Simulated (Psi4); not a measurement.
# CAM-B3LYP/cc-pVDZ run of CH2FNOSi (SMILES O=C=N[SiH2]F), part 2 of 2

Psi4 1.11.

**3. The doublet cation: a single-point energy at UCAM-B3LYP/cc-pVDZ**

File ch2fnosi.json:

```json
{
 "schema_name": "qcschema_input",
 "schema_version": 1,
 "molecule": {
  "schema_name": "qcschema_molecule",
  "schema_version": 2,
  "symbols": ["O", "C", "N", "Si", "F", "H", "H"],
  "geometry": [-1.08432485, -5.49532357, -1.04312882, -0.57995695, -3.4334434, -0.48395886, -0.0359048, -1.33452459, 0.14380816, 0.40081091, 1.82982181, 0.35696926, -0.79406292, 3.15773235, -2.0616912, -0.92653272, 2.77846432, 2.61689274, 3.13562256, 2.36896067, 0.38493721],
  "molecular_charge": 1,
  "molecular_multiplicity": 2,
  "fix_symmetry": "c1"
 },
 "driver": "energy",
 "model": {
  "method": "cam-b3lyp",
  "basis": "cc-pVDZ"
 },
 "keywords": {
  "reference": "uks",
  "puream": true,
  "e_convergence": 1e-09,
  "d_convergence": 1e-08,
  "scf_type": "pk",
  "dft_radial_points": 99,
  "dft_spherical_points": 590,
  "maxiter": 100,
  "scf_properties": ["MULLIKEN_CHARGES", "DIPOLE", "MAYER_INDICES"]
 }
}
```

Launch:

```console
psi4 --qcschema ch2fnosi.json -n 1 --memory 2200MB
```

stdout:

```text
Psi4 1.11 release

   => Loading Basis Set <=

    Name: CC-PVDZ
    Role: ORBITAL
    Keyword: BASIS

         ---------------------------------------------------------
                                   SCF
                              UKS Reference
                        1 Threads,   2098 MiB Core
         ---------------------------------------------------------

  ==> Geometry <==

    Molecular point group: c1
    Full point group: C1

    Geometry (in Bohr), charge = 1, multiplicity = 2:

       Center              X                  Y                   Z               Mass
    ------------   -----------------  -----------------  -----------------  -----------------
         O           -0.793607866342    -5.150076966052    -0.530592786897    15.994914619570
         C           -0.289239966342    -3.088196796052     0.028577173103    12.000000000000
         N            0.254812183658    -0.989277986052     0.656344193103    14.003074004430
         SI           0.691527893658     2.175068413948     0.869505293103    27.976926534650
         F           -0.503345936342     3.502978953948    -1.549155166897    18.998403162730
         H           -0.635815736342     3.123710923948     3.129428773103     1.007825032230
         H            3.426339543658     2.714207273948     0.897473243103     1.007825032230

  Running in c1 symmetry.

  Rotational constants: A =      0.49466  B =      0.06305  C =      0.05708 [cm^-1]
  Rotational constants: A =  14829.59277  B =   1890.31498  C =   1711.29138 [MHz]
  Nuclear repulsion =  204.922898997471236

  Charge       = 1
  Multiplicity = 2
  Electrons    = 45
  Nalpha       = 23
  Nbeta        = 22

  ==> Algorithm <==

  SCF Algorithm Type is PK.
  DIIS enabled.
  MOM disabled.
  Fractional occupation disabled.
  Guess Type is SAD.
  Energy threshold   = 1.00e-09
  Density threshold  = 1.00e-08
  Integral threshold = 1.00e-12

  ==> Primary Basis <==

  Basis Set: CC-PVDZ
    Blend: CC-PVDZ
    Number of shells: 38
    Number of basis functions: 84
    Number of Cartesian functions: 89
    Spherical Harmonics?: true
    Max angular momentum: 2

  ==> DFT Potential <==

   => LibXC <=

    Version 7.1.2

   => Composite Functional: CAM-B3LYP <=

    CAM-B3LYP Hyb-GGA Exchange-Correlation Functional

    Deriv               =              1
    GGA                 =           TRUE
    Meta                =          FALSE

    Exchange Hybrid     =           TRUE
    MP2 Hybrid          =          FALSE

   => Exchange Functionals <=

    0.3500         Becke 88 [omega = 0.3300]
    0.4600   Short-range recipe for B88 functional - erf [omega = 0.3300]

   => Exact (HF) Exchange <=

    0.4600            HF,LR [omega = 0.3300]
    0.1900               HF

   => Correlation Functionals <=

    0.1900   Vosko, Wilk & Nusair (VWN5)
    0.8100   Lee, Yang & Parr

   => LibXC Density Thresholds  <==

    XC_HYB_GGA_XC_CAM_B3LYP:  1.00E-14

   => Molecular Quadrature <=

    Radial Scheme          =       TREUTLER
    Pruning Scheme         =           NONE
    Nuclear Scheme         =       TREUTLER

    Blocking Scheme        =         OCTREE
    BS radius alpha        =              1
    Pruning alpha          =              1
    Radial Points          =             99
    Spherical Points       =            590
    Total Points           =         389767
    Total Blocks           =           2835
    Max Points             =            256
    Max Functions          =             84
    Weights Tolerance      =       1.00E-15

  ==> Integral Setup <==

  Using in-core PK algorithm.
   Calculation information:
      Number of atoms:                   7
      Number of AO shells:              38
      Number of primitives:            148
      Number of atomic orbitals:        89
      Number of basis functions:        84

      Integral cutoff                 1.00e-12
      Number of threads:                 1

  Performing in-core PK
  Using 19122705 doubles for integral storage.
  We computed 244301 shell quartets total.
  Whereas there are 274911 unique shell quartets.

  Computing range-separated integrals for PK
  We computed 244301 wK shell quartets total.
  Whereas there are 274911 wK unique shell quartets.

  ==> DiskJK: Disk-Based J/K Matrices <==

    J tasked:                  Yes
    K tasked:                  Yes
    wK tasked:                 Yes
    Omega:               3.300E-01
    Memory [MiB]:              812
    Schwarz Cutoff:          1E-12

  Cached 100.0% of DFT collocation blocks in 0.744 [GiB].

  Minimum eigenvalue in the overlap matrix is 4.7129679755E-03.
  Reciprocal condition number of the overlap matrix is 1.2047076294E-03.
    Using symmetric orthogonalization.

  ==> Pre-Iterations <==

  SCF Guess: Superposition of Atomic Densities via on-the-fly atomic UHF (no occupation information).

   -------------------------
    Irrep   Nso     Nmo
   -------------------------
     A         84      84
   -------------------------
    Total      84      84
   -------------------------

  ==> Iterations <==

                        Total Energy        Delta E     RMS |[F,P]|

   @UKS iter SAD:  -557.92087165796158   -5.57921e+02   0.00000e+00
   @UKS iter   1:  -558.05581076629073   -1.34939e-01   7.40089e-03 ADIIS/DIIS
   @UKS iter   2:  -557.93849214052216    1.17319e-01   1.01349e-02 ADIIS/DIIS
   @UKS iter   3:  -558.21317361290824   -2.74681e-01   1.38908e-03 ADIIS/DIIS
   @UKS iter   4:  -558.21773545346707   -4.56184e-03   7.54998e-04 ADIIS/DIIS
   @UKS iter   5:  -558.22027225135696   -2.53680e-03   2.03383e-04 ADIIS/DIIS
   @UKS iter   6:  -558.22083783631035   -5.65585e-04   1.32281e-04 ADIIS/DIIS
   @UKS iter   7:  -558.22112880990562   -2.90974e-04   7.43584e-05 DIIS
   @UKS iter   8:  -558.22124632860277   -1.17519e-04   3.71591e-05 DIIS
   @UKS iter   9:  -558.22126199949128   -1.56709e-05   2.29448e-05 DIIS
   @UKS iter  10:  -558.22127052639621   -8.52690e-06   3.60295e-06 DIIS
   @UKS iter  11:  -558.22127079530662   -2.68910e-07   1.30567e-06 DIIS
   @UKS iter  12:  -558.22127083514465   -3.98380e-08   6.17924e-07 DIIS
   @UKS iter  13:  -558.22127084314002   -7.99537e-09   2.69937e-07 DIIS
   @UKS iter  14:  -558.22127084443377   -1.29376e-09   1.30077e-07 DIIS
   @UKS iter  15:  -558.22127084470992   -2.76145e-10   7.79073e-08 DIIS
   @UKS iter  16:  -558.22127084483509   -1.25169e-10   5.35026e-08 DIIS
   @UKS iter  17:  -558.22127084497424   -1.39153e-10   4.10224e-08 DIIS
   @UKS iter  18:  -558.22127084512726   -1.53022e-10   3.19117e-08 DIIS
   @UKS iter  19:  -558.22127084536555   -2.38288e-10   1.76344e-08 DIIS
   @UKS iter  20:  -558.22127084544854   -8.29914e-11   6.38523e-09 DIIS
  Energy and wave function converged.

  ==> Post-Iterations <==

   Electrons on quadrature grid:
      Nalpha   =   22.9999993139 ; deviation = -6.861e-07
      Nbeta    =   21.9999993223 ; deviation = -6.777e-07
      Ntotal   =   44.9999986361 ; deviation = -1.364e-06

   @Spin Contamination Metric:   2.120396806E-02
   @S^2 Expected:                7.500000000E-01
   @S^2 Observed:                7.712039681E-01
   @S   Expected:                5.000000000E-01
   @S   Observed:                5.000000000E-01

    Orbital Energies [Eh]
    ---------------------

    Alpha Occupied:

       1A    -66.525879     2A    -24.972617     3A    -19.582392
       4A    -14.746457     5A    -10.698460     6A     -5.669033
       7A     -4.030358     8A     -4.027839     9A     -4.025712
      10A     -1.492883    11A     -1.477893    12A     -1.339475
      13A     -0.992442    14A     -0.860667    15A     -0.843906
      16A     -0.825208    17A     -0.809474    18A     -0.743780
      19A     -0.741709    20A     -0.697675    21A     -0.693724
      22A     -0.664519    23A     -0.640142

    Alpha Virtual:

      24A     -0.192015    25A     -0.185978    26A     -0.128231
      27A     -0.101996    28A     -0.082820    29A     -0.035219
      30A     -0.019719    31A      0.070319    32A      0.088738
      33A      0.134935    34A      0.181436    35A      0.214328
      36A      0.235281    37A      0.245578    38A      0.250457
      39A      0.296734    40A      0.316797    41A      0.334891
      42A      0.460794    43A      0.559639    44A      0.603664
      45A      0.642256    46A      0.666391    47A      0.683741
      48A      0.691667    49A      0.846256    50A      0.847088
      51A      0.885793    52A      0.898154    53A      0.908466
      54A      1.011468    55A      1.052034    56A      1.073731
      57A      1.135088    58A      1.148238    59A      1.199800
      60A      1.247397    61A      1.270379    62A      1.323303
      63A      1.395635    64A      1.401988    65A      1.597507
      66A      1.603592    67A      1.740234    68A      1.793938
      69A      1.826950    70A      2.065531    71A      2.074223
      72A      2.145063    73A      2.399859    74A      2.400032
      75A      2.518203    76A      2.716767    77A      3.087969
      78A      3.107848    79A      3.273406    80A      3.448103
      81A      3.449151    82A      3.510595    83A      3.521494
      84A      3.723441

    Beta Occupied:

       1A    -66.526109     2A    -24.972309     3A    -19.572771
       4A    -14.735684     5A    -10.701308     6A     -5.669384
       7A     -4.030737     8A     -4.028312     9A     -4.025653
      10A     -1.477390    11A     -1.475100    12A     -1.312058
      13A     -0.984723    14A     -0.848469    15A     -0.819922
      16A     -0.798408    17A     -0.795598    18A     -0.732620
      19A     -0.724257    20A     -0.683874    21A     -0.651763
      22A     -0.628767

    Beta Virtual:

      23A     -0.452053    24A     -0.192105    25A     -0.158467
      26A     -0.124741    27A     -0.098547    28A     -0.072785
      29A     -0.017210    30A     -0.016465    31A      0.074425
      32A      0.092712    33A      0.140327    34A      0.180369
      35A      0.223302    36A      0.237086    37A      0.250268
      38A      0.254990    39A      0.298530    40A      0.316360
      41A      0.338526    42A      0.462869    43A      0.562972
      44A      0.613757    45A      0.668760    46A      0.672990
      47A      0.698782    48A      0.709162    49A      0.844180
      50A      0.845651    51A      0.904429    52A      0.913122
      53A      0.915277    54A      1.017942    55A      1.070440
      56A      1.088509    57A      1.138842    58A      1.149679
      59A      1.209290    60A      1.261561    61A      1.276196
      62A      1.338948    63A      1.413049    64A      1.423117
      65A      1.627993    66A      1.631808    67A      1.761768
      68A      1.806077    69A      1.848012    70A      2.078380
      71A      2.092815    72A      2.147844    73A      2.428658
      74A      2.429446    75A      2.530502    76A      2.724086
      77A      3.111202    78A      3.112425    79A      3.284486
      80A      3.449338    81A      3.450377    82A      3.511733
      83A      3.521517    84A      3.723758

    Final Occupation by Irrep:
              A
    DOCC [    22 ]
    SOCC [     1 ]
    NA   [    23 ]
    NB   [    22 ]

  @UKS Final Energy:  -558.22127084544854

   => Energetics <=

    Nuclear Repulsion Energy =            204.9228989974712363
    One-Electron Energy =               -1165.8511281187143140
    Two-Electron Energy =                 442.1105190629144772
    DFT Exchange-Correlation Energy =     -39.4035607871199574
    Empirical Dispersion Energy =           0.0000000000000000
    VV10 Nonlocal Energy =                  0.0000000000000000
    Total Energy =                       -558.2212708454485437

  UHF NO Occupations:
  HONO-2 :   21  A 1.9980818
  HONO-1 :   22  A 1.9927342
  HONO-0 :   23  A 1.0000000
  LUNO+0 :   24  A 0.0072658
  LUNO+1 :   25  A 0.0019182
  LUNO+2 :   26  A 0.0007907
  LUNO+3 :   27  A 0.0002492

Computation Completed

Properties will be evaluated at   0.000000,   0.000000,   0.000000 [a0]

Properties computed using the SCF density matrix

 Multipole Moments:

 ------------------------------------------------------------------------------------
     Multipole            Electronic (a.u.)      Nuclear  (a.u.)        Total (a.u.)
 ------------------------------------------------------------------------------------

 L = 1.  Multiply by 2.5417464519 to convert [e a0] to [Debye]
 Dipole X            :         -1.0898046            1.6411834            0.5513788
 Dipole Y            :         -1.4530825            1.1609442           -0.2921383
 Dipole Z            :         -1.7231227            2.7787097            1.0555870
 Magnitude           :                                                    1.2262248

 ------------------------------------------------------------------------------------
  Mulliken Charges: (a.u.)
   Center  Symbol    Alpha    Beta     Spin     Total
       1     O     4.12844  3.77465  0.35379  0.09691
       2     C     2.73358  2.86718 -0.13360  0.39923
       3     N     3.79974  3.28573  0.51401 -0.08547
       4    SI     6.64591  6.70090 -0.05498  0.65319
       5     F     4.61827  4.60781  0.01046 -0.22608
       6     H     0.53688  0.38218  0.15470  0.08094
       7     H     0.53717  0.38155  0.15562  0.08128

   Total alpha = 23.00000, Total beta = 22.00000, Total charge =  1.00000

  Mayer Bond Indices:

  Total Bond Index:
  Irrep: 1 Size: 7 x 7

                 1                   2                   3                   4                   5

    1     0.00000000000000     2.30118562897864     0.19323588399056     0.05389708737132     0.01111097395509
    2     2.30118562897864     0.00000000000000     1.80424106967535     0.03981066284448     0.00817118148975
    3     0.19323588399056     1.80424106967535     0.00000000000000     1.04162783787409     0.02455071199387
    4     0.05389708737132     0.03981066284448     1.04162783787409     0.00000000000000     1.22957360429713
    5     0.01111097395509     0.00817118148975     0.02455071199387     1.22957360429713     0.00000000000000
    6     0.02543658665845     0.00697041676340     0.06696421698521     0.84573522386189     0.00251549226902
    7     0.02550910496860     0.00697103704852     0.06725696824019     0.84505979906785     0.00248401372976

                 6                   7

    1     0.02543658665845     0.02550910496860
    2     0.00697041676340     0.00697103704852
    3     0.06696421698521     0.06725696824019
    4     0.84573522386189     0.84505979906785
    5     0.00251549226902     0.00248401372976
    6     0.00000000000000     0.00304635059762
    7     0.00304635059762     0.00000000000000

  Alpha Contribution:
  Irrep: 1 Size: 7 x 7

                 1                   2                   3                   4                   5

    1     0.00000000000000     1.09164895582574     0.09872229804025     0.01081233082236     0.00142809084783
    2     1.09164895582574     0.00000000000000     0.96722318617701     0.01980710158348     0.00331300296571
    3     0.09872229804025     0.96722318617701     0.00000000000000     0.46627078252868     0.00354868121690
    4     0.01081233082236     0.01980710158348     0.46627078252868     0.00000000000000     0.61366638981243
    5     0.00142809084783     0.00331300296571     0.00354868121690     0.61366638981243     0.00000000000000
    6     0.00125742291797     0.00324348090896     0.00085538887167     0.46985930725639     0.00422354679653
    7     0.00127904473686     0.00325232368795     0.00084011109162     0.46977434337751     0.00422644422528

                 6                   7

    1     0.00125742291797     0.00127904473686
    2     0.00324348090896     0.00325232368795
    3     0.00085538887167     0.00084011109162
    4     0.46985930725639     0.46977434337751
    5     0.00422354679653     0.00422644422528
    6     0.00000000000000     0.00343126657898
    7     0.00343126657898     0.00000000000000

  Beta Contribution:
  Irrep: 1 Size: 7 x 7

                 1                   2                   3                   4                   5

    1     0.00000000000000     1.20953667315290     0.09451358595031     0.04308475654897     0.00968288310726
    2     1.20953667315290     0.00000000000000     0.83701788349834     0.02000356126099     0.00485817852404
    3     0.09451358595031     0.83701788349834     0.00000000000000     0.57535705534541     0.02100203077697
    4     0.04308475654897     0.02000356126099     0.57535705534541     0.00000000000000     0.61590721448470
    5     0.00968288310726     0.00485817852404     0.02100203077697     0.61590721448470     0.00000000000000
    6     0.02417916374048     0.00372693585444     0.06610882811355     0.37587591660550    -0.00170805452752
    7     0.02423006023174     0.00371871336057     0.06641685714857     0.37528545569034    -0.00174243049552

                 6                   7

    1     0.02417916374048     0.02423006023174
    2     0.00372693585444     0.00371871336057
    3     0.06610882811355     0.06641685714857
    4     0.37587591660550     0.37528545569034
    5    -0.00170805452752    -0.00174243049552
    6     0.00000000000000    -0.00038491598136
    7    -0.00038491598136     0.00000000000000

  Atomic Valences:

 #  #
 Irrep: 1
      1:    2.610375265922664
      2:    4.167349996800128
      3:    3.197876688759273
      4:    4.055704215316760
      5:    1.278405977734614
      6:    0.950668287135590
      7:    0.950327273652543

	total time  =         29 seconds =       0.48 minutes

    Psi4 run time: 0:00:28.53
```

The result, in JSON:

```text
{
 "driver": "energy",
 "model": {
  "method": "cam-b3lyp",
  "basis": "cc-pVDZ"
 },
 "success": true,
 "return_result": -558.2212708454485,
 "properties": {
  "calcinfo_nbasis": 84,
  "calcinfo_nmo": 84,
  "calcinfo_nalpha": 23,
  "calcinfo_nbeta": 22,
  "calcinfo_natom": 7,
  "nuclear_repulsion_energy": 204.92289899747124,
  "return_energy": -558.2212708454485,
  "scf_one_electron_energy": -1165.8511281187143,
  "scf_two_electron_energy": 442.1105190629145,
  "scf_xc_energy": -39.40356078711996,
  "scf_dipole_moment": [0.5513788341782249, -0.29213832627743486, 1.0555869954721517],
  "scf_total_energy": -558.2212708454485,
  "scf_iterations": 20
 }
}
```

Wall time 30 s (1 thread of Intel Xeon 6975P-C (Granite Rapids), shared host); peak memory 1.2 GiB.

**4. Results**

What follows sums up all 2 parts.

Level: CAM-B3LYP/cc-pVDZ.

```
                                          quantity          value
                    singlet CH2FNOSi: total energy  -558.63139 Eh
                   singlet CH2FNOSi: dipole moment         1.69 D
                     singlet CH2FNOSi: HOMO energy      -10.01 eV
                     singlet CH2FNOSi: LUMO energy        1.20 eV
                   singlet CH2FNOSi: HOMO–LUMO gap       11.20 eV
        singlet CH2FNOSi: largest force on an atom     1.729 eV/Å
                      doublet cation: total energy  -558.22127 Eh
doublet cation: HOMO energy (highest over α and β)      -17.11 eV
 doublet cation: LUMO energy (lowest over α and β)      -12.30 eV
                              doublet cation: ⟨S²⟩          0.771
vertical ionisation energy (to the doublet cation)      11.160 eV
```

Removing an electron at fixed nuclei costs 11.16 eV (257 kcal/mol). The largest force (singlet CH2FNOSi) is 1.73 eV/Å: the shape isn't a stationary point for this species at this level. The negative HOMO energy of the first species, 10.01 eV, lies 1.15 eV below that difference.
